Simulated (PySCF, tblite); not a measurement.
**C₄H₁₃B₂NSi: geometry, infrared bands and NMR shifts**

What infrared bands and NMR shifts should C₄H₁₃B₂NSi (`BC[C@@H]1[C@H](B)[C@H]1N[SiH3]`) show?

Computed with tblite 0.8.0 and PySCF 2.14.0, with density-fitted response routines of our own, on a single molecule in the gas phase. Atoms are numbered from 0 throughout.

## Step 1: The molecule as given

21 atoms, charge 0, multiplicity 1; geometry from: force field or distance geometry start.

Bonds of the start (Å): B0–C1 1.57, C1–C2 1.51, C2–C3 1.48, C3–B4 1.60, C3–C5 1.48, C5–N6 1.42, N6–Si7 1.74, C5–C2 1.48, B0–H8 1.20, B0–H9 1.20, C1–H10 1.10, C1–H11 1.11, C2–H12 1.10, C3–H13 1.11, B4–H14 1.18, B4–H15 1.18, C5–H16 1.12, N6–H17 1.02, Si7–H18 1.49, Si7–H19 1.49, Si7–H20 1.47.

## Step 2: Optimising the geometry with GFN2-xTB

What the job is given:

```
{"job": {"kind": "relax", "xc": "GFN2-xTB", "basis": "xTB"}, "charge": 0, "multiplicity": 1}
B     -2.789900     1.301300     0.077900
C     -2.010000     0.028000     0.564100
C     -0.821700    -0.154700    -0.346700
C      0.025700    -1.327400    -0.016200
B     -0.137000    -2.080700     1.390200
C      0.571700     0.044300     0.107900
N      1.443000     0.620300    -0.854900
Si     3.105100     0.893100    -0.416400
H     -2.247900     2.344300    -0.148500
H     -3.829200     1.098800    -0.492900
H     -2.698900    -0.831100     0.516200
H     -1.646600     0.249500     1.593100
H     -1.047100     0.127900    -1.388100
H      0.291900    -2.000700    -0.856800
H     -0.912300    -1.610500     2.151500
H      0.099500    -3.229100     1.505700
H      0.786500     0.381200     1.157600
H      1.012100     1.215300    -1.563700
H      3.309400     1.012500     1.054100
H      3.945900    -0.238800    -0.888000
H      3.541000     2.173400    -0.991900
```

Run with:

```bash
$ OMP_NUM_THREADS=1 python probes_run.py task.json out
```

This one command runs all jobs of the session in turn.

What it wrote:

```text
step      E/eV     max force
  0    -605.66198    3.339
  1    -605.95580    1.227
  2    -606.11655    0.818
  3    -606.20049    0.786
  4    -606.25409    0.504
  5    -606.28874    0.404
  6    -606.31505    0.426
  7    -606.34161    0.390
  8    -606.36554    0.377
  9    -606.39115    0.370
 10    -606.41926    0.465
 11    -606.44603    0.467
 12    -606.46818    0.292
 13    -606.48412    0.257
 14    -606.49561    0.242
 15    -606.50724    0.251
 16    -606.51883    0.241
 17    -606.52815    0.207
 18    -606.53532    0.155
 19    -606.54125    0.175
 20    -606.54587    0.237
 21    -606.54958    0.249
 22    -606.55364    0.155
 23    -606.55840    0.225
 24    -606.56201    0.241
 25    -606.56705    0.198
 26    -606.57069    0.120
 27    -606.57304    0.086
 28    -606.57476    0.097
 29    -606.57662    0.102
 30    -606.57826    0.090
 31    -606.57950    0.077
 32    -606.58048    0.075
 33    -606.58160    0.113
 34    -606.58299    0.115
 35    -606.58438    0.106
 36    -606.58549    0.065
 37    -606.58638    0.066
 38    -606.58736    0.105
 39    -606.58866    0.114
 40    -606.59047    0.101
 41    -606.59188    0.098
 42    -606.59377    0.117
 43    -606.59582    0.101
 44    -606.59807    0.115
 45    -606.60025    0.129
 46    -606.60271    0.119
 47    -606.60595    0.137
 48    -606.60994    0.177
 49    -606.61429    0.199
 50    -606.61879    0.157
 51    -606.62343    0.149
 52    -606.62838    0.198
 53    -606.63248    0.163
 54    -606.63711    0.273
 55    -606.64157    0.193
 56    -606.64737    0.158
 57    -606.65126    0.143
 58    -606.65528    0.147
 59    -606.65696    0.132
 60    -606.65834    0.130
 61    -606.66009    0.103
 62    -606.66238    0.077
 63    -606.66352    0.103
 64    -606.66561    0.105
 65    -606.66718    0.125
 66    -606.66879    0.100
 67    -606.66974    0.077
 68    -606.67042    0.091
 69    -606.67110    0.075
 70    -606.67216    0.105
 71    -606.67356    0.104
 72    -606.67488    0.080
 73    -606.67584    0.066
 74    -606.67643    0.054
 75    -606.67699    0.060
 76    -606.67780    0.069
 77    -606.67872    0.090
 78    -606.67946    0.065
 79    -606.67999    0.054
 80    -606.68058    0.057
 81    -606.68138    0.066
 82    -606.68221    0.068
 83    -606.68283    0.046
 84    -606.68325    0.047
 85    -606.68364    0.046
 86    -606.68408    0.057
 87    -606.68449    0.048
 88    -606.68474    0.027
 89    -606.68488    0.026
 90    -606.68500    0.024
 91    -606.68514    0.023
 92    -606.68529    0.022
 93    -606.68543    0.022
 94    -606.68554    0.022
 95    -606.68566    0.027
 96    -606.68583    0.035
 97    -606.68604    0.032
 98    -606.68626    0.036
 99    -606.68643    0.030
100    -606.68655    0.027
101    -606.68665    0.036
102    -606.68676    0.036
103    -606.68689    0.024
104    -606.68702    0.022
105    -606.68712    0.021
106    -606.68722    0.028
107    -606.68733    0.029
108    -606.68747    0.032
109    -606.68761    0.023
110    -606.68771    0.021
111    -606.68778    0.021
112    -606.68785    0.023
113    -606.68795    0.026
114    -606.68807    0.023
115    -606.68819    0.027
116    -606.68829    0.021
117    -606.68837    0.022
118    -606.68845    0.023
119    -606.68852    0.021
120    -606.68860    0.028
121    -606.68868    0.020
122    -606.68876    0.021
123    -606.68884    0.018
124    -606.68893    0.018
125    -606.68901    0.022
126    -606.68911    0.023
127    -606.68923    0.030
128    -606.68939    0.033
129    -606.68957    0.036
130    -606.68974    0.031
131    -606.68990    0.029
132    -606.69008    0.026
133    -606.69030    0.032
134    -606.69050    0.036
135    -606.69064    0.024
136    -606.69077    0.020
137    -606.69086    0.015
138    -606.69094    0.015
139    -606.69099    0.013
140    -606.69103    0.015
141    -606.69107    0.015
142    -606.69112    0.018
143    -606.69116    0.019
144    -606.69119    0.012
145    -606.69121    0.007
```

Along the way: (not every step is listed)

| step | energy from step 0 (eV) | largest force (eV/Å) |
| --- | --- | --- |
| 0 | 0.0000 | 3.3388 |
| 1 | -0.2938 | 1.2272 |
| 2 | -0.4546 | 0.8181 |
| 3 | -0.5385 | 0.7863 |
| 4 | -0.5921 | 0.5037 |
| 5 | -0.6268 | 0.4045 |
| 6 | -0.6531 | 0.4263 |
| 7 | -0.6796 | 0.3905 |
| 8 | -0.7036 | 0.3769 |
| 21 | -0.8876 | 0.2490 |
| 34 | -0.9210 | 0.1153 |
| 47 | -0.9440 | 0.1373 |
| 60 | -0.9964 | 0.1296 |
| 73 | -1.0139 | 0.0655 |
| 86 | -1.0221 | 0.0566 |
| 99 | -1.0245 | 0.0297 |
| 112 | -1.0259 | 0.0226 |
| 125 | -1.0270 | 0.0221 |
| 138 | -1.0290 | 0.0150 |
| 140 | -1.0290 | 0.0148 |
| 141 | -1.0291 | 0.0150 |
| 142 | -1.0291 | 0.0177 |
| 143 | -1.0292 | 0.0185 |
| 144 | -1.0292 | 0.0124 |
| 145 | -1.0292 | 0.0073 |

Distances of close pairs at the start and the end, largest changes first:

| bond | before (Å) | after (Å) | change (Å) |
| --- | --- | --- | --- |
| C3–B4 | 1.604 | 1.524 | -0.080 |
| C3–C5 | 1.482 | 1.557 | +0.075 |
| C2–C3 | 1.484 | 1.532 | +0.048 |
| C5–H16 | 1.123 | 1.082 | -0.041 |
| B0–H9 | 1.203 | 1.169 | -0.034 |
| B0–H8 | 1.197 | 1.169 | -0.028 |
| Si7–H18 | 1.489 | 1.463 | -0.027 |
| C3–H13 | 1.109 | 1.087 | -0.022 |

The final coordinates are the input of the step that follows.

## Step 3: Infrared spectrum with GFN2-xTB

What the job is given:

```
{"job": {"kind": "ir", "xc": "GFN2-xTB", "basis": "xTB"}, "charge": 0, "multiplicity": 1}
B     -2.779220     1.498703     0.199815
C     -2.152138     0.070757     0.365558
C     -0.904554    -0.212958    -0.441264
C      0.049949    -1.354248    -0.074406
B      0.007236    -2.195423     1.195375
C      0.431795     0.148572     0.066212
N      1.435894     0.697635    -0.756447
Si     3.061390     0.931119    -0.231095
H     -2.265610     2.318207    -0.456191
H     -3.781687     1.740129     0.751324
H     -2.901595    -0.695971     0.138245
H     -1.931026    -0.077011     1.426493
H     -1.054729    -0.092502    -1.510153
H      0.509705    -1.798217    -0.954233
H     -0.514014    -1.808702     2.171264
H      0.541384    -3.238191     1.215262
H      0.505514     0.514586     1.081931
H      1.273956     0.503695    -1.733871
H      2.981256     1.762406     0.969804
H      3.787697    -0.305150     0.092370
H      3.689877     1.609506    -1.361764
```

What it wrote:

```text
mode    cm-1     km/mol
  1      39.7      0.10
  2      56.0      0.18
  3      98.9      0.08
  4     115.2      1.69
  5     141.7      3.62
  6     154.7      2.72
  7     192.4      0.83
  8     262.5      4.74
  9     280.3      1.81
 10     340.3      1.09
 11     347.5      0.79
 12     397.3      1.12
 13     482.9     42.50
 14     511.5     66.26
 15     569.2     54.38
 16     577.0     10.86
 17     612.2     68.51
 18     746.5    127.23
 19     752.2    119.69
 20     787.6      5.28
 21     801.3    336.21
 22     818.5    110.85
 23     822.0     28.97
 24     854.9    470.60
 25     859.5     62.53
 26     883.6     27.50
 27     924.2     35.40
 28     954.4     22.87
 29     983.3     58.66
 30    1007.9     20.72
 31    1080.1     13.70
 32    1085.1     39.86
 33    1095.9     16.46
 34    1137.1      4.43
 35    1194.1     57.37
 36    1203.6    189.88
 37    1228.7     36.62
 38    1239.2     15.50
 39    1253.1      8.64
 40    1270.6     46.39
 41    1332.6     52.01
 42    1359.0     92.58
 43    1434.0     25.89
 44    1466.6    146.20
 45    2196.4    343.87
 46    2264.4    218.15
 47    2282.4    344.47
 48    2616.7    149.80
 49    2639.6    212.84
 50    2643.1     65.32
 51    2677.5    131.90
 52    2924.6     32.73
 53    2966.3     19.19
 54    3001.2     34.11
 55    3015.0     62.02
 56    3052.8     52.20
 57    3438.4      3.00
```

The strongest bands and the atoms that carry them (share of the mass-weighted mode):

| cm⁻¹ | km/mol | atoms |
| --- | --- | --- |
| 801 | 336.2 | H20 38 %, H19 36 %, H18 16 % |
| 855 | 470.6 | H8 14 %, H9 13 %, B0 12 % |
| 1204 | 189.9 | N6 23 %, H15 19 %, C5 15 %, H14 14 % |
| 2196 | 343.9 | H19 93 % |
| 2264 | 218.2 | H18 92 % |
| 2282 | 344.5 | H20 95 % |
| 2617 | 149.8 | H14 66 %, H15 29 % |
| 2640 | 212.8 | H15 61 %, H14 26 %, B4 11 % |

## Step 4: Shielding tensors: PBE0/pcSseg-1

Same as in step 3 but for these lines:

```diff
@@ -1,2 +1,2 @@
-{"job": {"kind": "ir", "xc": "GFN2-xTB", "basis": "xTB"}, "charge": 0, "multiplicity": 1}
+{"job": {"kind": "nmr", "xc": "PBE0", "basis": "pcSseg-1"}, "charge": 0, "multiplicity": 1}
 B     -2.779220     1.498703     0.199815
```

Method: GIAO PBE0/pcSseg-1 NMR shielding, non-relativistic, gas phase.

What it wrote:

```text
coarse grid: 17264 points
cycle   1  E = -553.5238109089  dE =  7.660e-01  |g| = 4.474e-01  |ddm| = 3.984e+00
cycle   2  E = -553.5207737187  dE =  3.037e-03  |g| = 4.863e-01  |ddm| = 9.260e-01
cycle   3  E = -553.5764303723  dE = -5.566e-02  |g| = 6.413e-02  |ddm| = 4.962e-01
cycle   4  E = -553.5771790575  dE = -7.487e-04  |g| = 3.186e-02  |ddm| = 1.019e-01
cycle   5  E = -553.5774287493  dE = -2.497e-04  |g| = 8.818e-03  |ddm| = 4.132e-02
cycle   6  E = -553.5774464640  dE = -1.771e-05  |g| = 1.913e-03  |ddm| = 9.791e-03
cycle   7  E = -553.5774473490  dE = -8.850e-07  |g| = 4.824e-04  |ddm| = 2.221e-03
final grid: 160008 points
cycle   8  E = -553.6200117723  dE = -6.169e-05  |g| = 8.587e-03  |ddm| = 4.191e-02
cycle   9  E = -553.6200025382  dE =  9.234e-06  |g| = 1.068e-02  |ddm| = 1.988e-02
cycle  10  E = -553.6200311324  dE = -2.859e-05  |g| = 1.290e-03  |ddm| = 1.140e-02
cycle  11  E = -553.6200315771  dE = -4.447e-07  |g| = 3.348e-04  |ddm| = 1.818e-03
cycle  12  E = -553.6200316019  dE = -2.478e-08  |g| = 1.024e-04  |ddm| = 4.075e-04
cycle  13  E = -553.6200316044  dE = -2.510e-09  |g| = 2.955e-05  |ddm| = 1.131e-04
cycle  14  E = -553.6200316046  dE = -1.889e-10  |g| = 7.162e-06  |ddm| = 2.987e-05
converged SCF energy = -553.6200316046

GIAO shielding tensors (ppm)
atom      isotropic    diamagn.    paramagn.     s11        s22        s33       span
  0 B        6.759     190.988    -184.229    -73.369    -33.507    127.153    200.522
  1 C      146.354     248.297    -101.944    114.166    158.768    166.127     51.962
  2 C      144.612     253.469    -108.857    123.546    136.406    173.883     50.336
  3 C      138.083     257.565    -119.482     75.205    145.028    194.017    118.811
  4 B       23.592     194.186    -170.593    -56.138     -8.160    135.076    191.214
  5 C      129.474     248.060    -118.585     89.824    124.026    174.572     84.748
  6 N      221.607     321.652    -100.044    185.301    206.992    272.529     87.228
  7 Si     405.646     880.014    -474.368    356.505    387.016    473.416    116.911
  8 H       23.353      29.457      -6.104     13.873     27.213     28.972     15.098
  9 H       23.537      28.723      -5.186     16.200     26.650     27.763     11.562
 10 H       29.418      28.927       0.491     23.694     28.273     36.288     12.594
 11 H       29.827      30.905      -1.078     23.495     29.872     36.115     12.620
 12 H       29.639      34.667      -5.029     24.316     29.121     35.479     11.163
 13 H       30.243      34.631      -4.388     25.532     29.123     36.073     10.540
 14 H       24.769      31.507      -6.738     16.301     27.818     30.189     13.888
 15 H       24.088      30.571      -6.483     17.434     27.003     27.826     10.391
 16 H       28.961      34.598      -5.636     23.235     29.726     33.923     10.688
 17 H       31.577      34.737      -3.160     22.666     31.680     40.385     17.719
 18 H       27.172      29.512      -2.340     23.551     25.884     32.081      8.529
 19 H       27.132      29.096      -1.965     23.236     25.554     32.605      9.370
 20 H       27.185      28.586      -1.402     23.587     25.299     32.668      9.080
```

Wall time 43 s (1 thread of Arm Neoverse V1, shared host); peak memory 1 GiB.

Shifts follow as δ = σ(reference) − σ, with reference shieldings (ppm) from runs at the same level and on the same kind of geometry: ¹H TMS 31.72, ¹³C TMS 186.9, ²⁹Si TMS 349.2, ¹⁵N NH3 267.7, ¹¹B BF3·OEt2 100.1. The references are single molecules in the gas phase, so shifts against H2O, NH3, PH3, H3PO4 or CFCl3 are not on the usual liquid scales and can be off by tens of ppm. Atoms listed in one row are averaged.

| atoms | environment | σ (ppm) | δ (ppm) | δ scaled to CDCl3 |
| --- | --- | --- | --- | --- |
| C5 | three-membered-ring carbon | 129.5 | 57.5 | 54.2 |
| C3 | three-membered-ring carbon | 138.1 | 48.8 | 45.8 |
| C2 | three-membered-ring carbon | 144.6 | 42.3 | 39.4 |
| C1 | sp3 CH2 bonded to B | 146.4 | 40.6 | 37.7 |
| H8, H9 | hydrogen on a boron bonded to C | 23.45 | 8.27 | – |
| H14, H15 | hydrogen on a boron bonded to C | 24.43 | 7.29 | – |
| H18, H19, H20 | hydrogen on a silicon bonded to N | 27.16 | 4.55 | – |
| H16 | hydrogen on a three-membered-ring carbon | 28.96 | 2.76 | 2.70 |
| H10 | hydrogen on an sp3 CH2 bonded to B | 29.42 | 2.30 | 2.27 |
| H12 | hydrogen on a three-membered-ring carbon | 29.64 | 2.08 | 2.06 |
| H11 | hydrogen on an sp3 CH2 bonded to B | 29.83 | 1.89 | 1.89 |
| H13 | hydrogen on a three-membered-ring carbon | 30.24 | 1.47 | 1.50 |
| H17 | hydrogen on a nitrogen bonded to C, Si | 31.58 | 0.14 | – |
| B0 | boron bonded to C, 2 H | 6.8 | 93.3 | – |
| B4 | boron bonded to C, 2 H | 23.6 | 76.5 | – |
| N6 | nitrogen bonded to C, Si, H | 221.6 | 46.1 | – |
| Si7 | silicon bonded to N, 3 H | 405.6 | -56.5 | – |

The scaled column applies a straight-line fit of computed shieldings to shifts measured in CDCl3 (root-mean-square error 0.16 ppm for H, 1.9 ppm for C).

The run also stored atomic charges by several schemes (e):

| atoms | Mulliken | IAO | Hirshfeld | ESP fit |
| --- | --- | --- | --- | --- |
| B0 | 0.20 | 0.08 | 0.17 | 0.43 |
| C1 | -0.36 | -0.41 | -0.13 | -0.24 |
| C2 | -0.20 | -0.10 | -0.03 | -0.17 |
| C3 | -0.34 | -0.31 | -0.13 | -0.20 |
| B4 | 0.19 | -0.01 | 0.11 | 0.22 |
| C5 | 0.04 | 0.02 | 0.03 | 0.26 |
| N6 | -0.59 | -0.64 | -0.23 | -0.84 |
| Si7 | 0.61 | 0.75 | 0.35 | 0.58 |

Mayer bond orders: B0–C1 1.01, C1–C2 1.02, C2–C3 0.87, C3–B4 1.08, C3–C5 0.82, C5–N6 1.00, N6–Si7 0.98, C5–C2 0.95.

Ring of atoms C2, C3, C5: NICS(0) -40.6, NICS(1) -6.5, NICS(1)zz -18.9 ppm (means of both faces).

In rings of three or four atoms NICS is ruled by the nearby σ bonds, so it says little on aromaticity.

## Step 5: Summary of results

| quantity | value |
| --- | --- |
| strongest single infrared mode (GFN2-xTB) | 855 cm⁻¹, 471 km/mol |
| zero-point energy (GFN2-xTB) | 99.3 kcal/mol |
| ¹³C shifts against TMS (PBE0/pcSseg-1) | 57.5, 48.8, 42.3, 40.6 ppm |
| ¹H shifts against TMS (PBE0/pcSseg-1, means over atoms taken as alike) | 8.27, 7.29, 4.55, 2.76, 2.30, 2.08, 1.89, 1.47, 0.14 ppm |
| ¹¹B shifts against BF3·OEt2 (PBE0/pcSseg-1) | 93.3, 76.5 ppm |
| ¹⁵N shifts against NH3 (PBE0/pcSseg-1) | 46.1 ppm |
| ²⁹Si shifts against TMS (PBE0/pcSseg-1) | -56.5 ppm |

In words: The optimisation took 145 steps and gained 1.029 eV; among the close pairs (by a distance rule), C3–B4 changed most, from 1.604 to 1.524 Å. All 57 modes are real, so the xTB geometry is a minimum. The strongest single mode, at 855 cm⁻¹, has its largest shares on H8, H9 and B0 (the list is cut at 3 atoms). Unscaled tight-binding wavenumbers are off by several per cent, some by more. Its intensities can rank the bands wrongly.
